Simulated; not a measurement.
# Ti3InC: one candidate structure, part 2 of 2

Where does Ti3InC go from the start given, tetragonal perovskite type (P4mm, No. 99)?

DFT PBE, scalar-relativistic, plane waves, PAW. Earlier steps stand in the parts before.

## Step 4: The relaxation

Contents of input.yaml:

```yaml
crystal:
  lattice:
    - [4.2458616002, 0.0, 0.0]
    - [0.0, 4.2458616002, 0.0]
    - [0.0, 0.0, 4.2458616002]
  atoms:
    - { symbol: Ti, position: [0.5, 0.5, 0.0] }
    - { symbol: Ti, position: [0.0, 0.5, 0.5] }
    - { symbol: Ti, position: [0.5, 0.0, 0.5] }
    - { symbol: In, position: [0.0, 0.0, 0.0] }
    - { symbol: C, position: [0.5, 0.5, 0.5] }
basis:
  ecutwfc: 420
kpoints:
  mp_grid: { grid: [10, 10, 10] }
hamiltonian:
  xc: pbe
scf:
  occupations: { method: gaussian, width: 0.1 }
output:
  forces: true
  stress: true
  eigenvalues: true
relax:
  adjacent_minimum: "off"
  f_tol: 0.01
  max_steps: 80
  cell: { stress_tol: 0.05 }
```

Command:

```
> dft run input.yaml --threads 1 --pin off --max-ram 2560MiB --backend cpu --events-out ev --progress --plain --runs-dir out
```

Output, cut to the lines that bear on the results:

```text
Warning: RAYON_NUM_THREADS=1 ignored (pool sized by the plan → 1); use --threads N
[...]
Pseudopotentials: kind: paw
Pseudopotential: Ti, paw, valence charge 12, recommended cutoff 420 eV (normal), Ti.paw
Pseudopotential: In, paw, valence charge 13, recommended cutoff 420 eV (normal), In.paw
Pseudopotential: C, paw, valence charge 4, recommended cutoff 420 eV (normal), C.paw
Functional definition: PBE
[...]
Crystal: 5 atoms, lattice volume = 76.542 Å³
Basis set: ecut = 420 eV, 1503 PW (Γ), exchange–correlation on 60×60×60 points (8 copies of the dense FFT grid, shifted against one another)
Bands: 32, of which v1, the nominal top of the filled ones, is band 27 counted from 1 (26 counted from 0)
Symmetry: 48 space group operations
Space group: Pm-3m (ITA 221), of the structure as read, at distance tolerance 4.2e-5 Å
k-points: 56 of 1000
[...]
  atom   5  C      0.00000000    -0.00000000     0.00000000
[...]
--- Stress (GPa, compression-positive) ---
        0.032938       0.000000      -0.000000
        0.000000       0.032938       0.000000
       -0.000000      -0.000000       0.032938
  P = ⅓ Tr σ = 0.0329 GPa (0.329 kbar)
--- Band table (eV; the first three rows and the last of 56) ---
[...]
--- Relaxed structure (1 steps of the walk, 1 accepted, 1 SCFs on fresh bases) ---
  F+E_penalty+E_count = -13350.59912896 eV   max|allowed force component| = 1.706e-28 eV/Å   (the final SCF, on the basis selected at the relaxed cell)
  cell:  # Å, volume = 76.5416 Å³
    - [4.2458616002, 0.0, 0.0]
    - [0.0, 4.2458616002, 0.0]
    - [0.0, 0.0, 4.2458616002]
  atoms:
    - { symbol: Ti, position: [0.49999999999999994, 0.49999999999999994, 0.0] }
    - { symbol: Ti, position: [0.0, 0.49999999999999994, 0.49999999999999994] }
    - { symbol: Ti, position: [0.49999999999999994, 0.0, 0.49999999999999994] }
    - { symbol: In, position: [0.0, 0.0, 0.0] }
    - { symbol: C, position: [0.49999999999999994, 0.49999999999999994, 0.49999999999999994] }
```

It took 18 s on 1 thread of Arm Neoverse V2, shared host; peak memory 0.41 GiB.

The steps of the relaxation:

```csv
step,E - E(step 1) (eV/cell),largest force component (eV/Å),pressure (GPa),volume (Å³)
1,0.0000,0.0000,0.03,76.54
2,0.0000,0.0000,0.03,76.54
```

Step 1 is the start. Step 2 repeats the geometry before it on a plane-wave basis chosen anew for that cell, so its energy need not be comparable with the rows above.

|  | before | after | change |
| --- | --- | --- | --- |
| a (Å) | 4.246 | 4.246 | 0.0 % |
| b (Å) | 4.246 | 4.246 | 0.0 % |
| c (Å) | 4.246 | 4.246 | 0.0 % |
| volume (Å³/atom) | 15.31 | 15.31 | 0.0 % |
| shortest distance (Å) | 2.123 | 2.123 | 0.0 % |
| space group (0.01 Å) | Pm-3m | Pm-3m | same |

The run keeps the 48 symmetry operations of the start, so it could not have lowered the symmetry.

## Step 5: Changing settings: ecutwfc 44.1 Ry, dr2_threshold 1.0e-09

Edit input.yaml of step 4 so:

```diff
@@ -12,3 +12,3 @@
 basis:
-  ecutwfc: 420
+  ecutwfc: "44.1 Ry"
 kpoints:
@@ -19,10 +19,6 @@
   occupations: { method: gaussian, width: 0.1 }
+  convergence: { dr2_threshold: 1.0e-09 }
 output:
   forces: true
+  eigenvalues: true
   stress: true
-  eigenvalues: true
-relax:
-  adjacent_minimum: "off"
-  f_tol: 0.01
-  max_steps: 80
-  cell: { stress_tol: 0.05 }
```

Command:

```
> dft run input.yaml --threads 1 --pin off --max-ram 2560MiB --backend cpu --events-out ev --progress --plain --runs-dir out
```

Output, cut to the lines that bear on the results:

```text
Warning: output.stress: scf.convergence.dr2_threshold = 1e-9 eV is looser than the 5e-10 eV advised for a printed stress (1e-10 eV for each atom of the cell: 5). What an SCF threshold leaves in a stress goes as its square root, and in the free energy as the threshold itself, and one [...]
Warning: RAYON_NUM_THREADS=1 ignored (pool sized by the plan → 1); use --threads N
[...]
[... 5 set-up lines as earlier in the session ...]
[...]
Crystal: 5 atoms, lattice volume = 76.542 Å³
Basis set: ecut = 600.0110667240353 eV, 2517 PW (Γ), exchange–correlation on 72×72×72 points (8 copies of the dense FFT grid, shifted against one another)
Bands: 32, of which v1, the nominal top of the filled ones, is band 27 counted from 1 (26 counted from 0)
[... 2 set-up lines as earlier in the session ...]
k-points: 56 of 1000
[...]
SCF iter   1: F=—  HF=-13350.617482 eV  |F-HF|=—  |Δ(HF+E_count)|=         —  Δρ=6.40e-3  dr2=4.22e-2  ethr=1.77e-3  ⟨swp⟩=5.0  Hψ=7122  notcnv=0
[...]
SCF iter   8: F=-13350.607745 eV  HF=-13350.607745 eV  |F-HF|=1.64e-11  |Δ(HF+E_count)|=  2.07e-10  Δρ=5.70e-7  dr2=1.45e-10  ethr=1.89e-12  ⟨swp⟩=6.6  Hψ=6115  notcnv=0
[...]
SCF converged after 8 iterations
Free energy (F): -13350.607745 eV
[...]
E sigma→0 (E₀):  -13350.599189 eV
Entropy (-TS):   -0.017113 eV (-3.423 meV/atom)
Fermi energy:    13.836456 eV
[...]
--- Forces (eV/Å), atoms counted from 1 ---
  atom   1  Ti     0.00000000    -0.00000000     0.00000000
  atom   2  Ti     0.00000000    -0.00000000    -0.00000000
  atom   3  Ti     0.00000000    -0.00000000     0.00000000
  atom   4  In    -0.00000000     0.00000000     0.00000000
  atom   5  C      0.00000000     0.00000000     0.00000000
[...]
--- Stress (GPa, compression-positive) ---
        0.017710       0.000000       0.000000
       -0.000000       0.017710      -0.000000
       -0.000000       0.000000       0.017710
  P = ⅓ Tr σ = 0.0177 GPa (0.177 kbar)
--- Band table (eV; the first three rows and the last of 56) ---
[...]
```

Wall time 13 s (1 thread of Arm Neoverse V2, shared host); peak memory 0.48 GiB.

```tsv
run	ending	energy change	pressure (GPa)	gap (eV)	force (eV/Å)	cycles	time
step 4	converged	0	0.0	0.00	0.00	-	18 s
variant	converged	-1.7 meV/atom	0.0	0.00	0.00	8	13 s
```

Changing the cutoff and convergence setting moves the energy by -1.7 meV/atom. More plane waves (600.011 against 420 eV) lower the energy, so the reference carries about that much basis error.

## Step 6: Results

This closing draws on all 2 parts. Changes of volume or cell count from the first structure of part 1.

Formation energies count from the elements, computed with the same settings in runs not shown here.

```
                          quantity                                                                      value
                              cell  a = 4.246 Å, b = 4.246 Å, c = 4.246 Å, α = 90.00°, β = 90.00°, γ = 90.00°
                       space group                                                            Pm-3m (No. 221)
                            volume                                                              15.31 Å³/atom
                   gap on the mesh                                                               none (metal)
formation energy from the elements                                                             -0.560 eV/atom
```

In words: The structure ended in another space group than at the start: P4mm to Pm-3m. With -0.56 eV/atom it lies under the elements, which doesn't yet make it stable against other compounds of them.
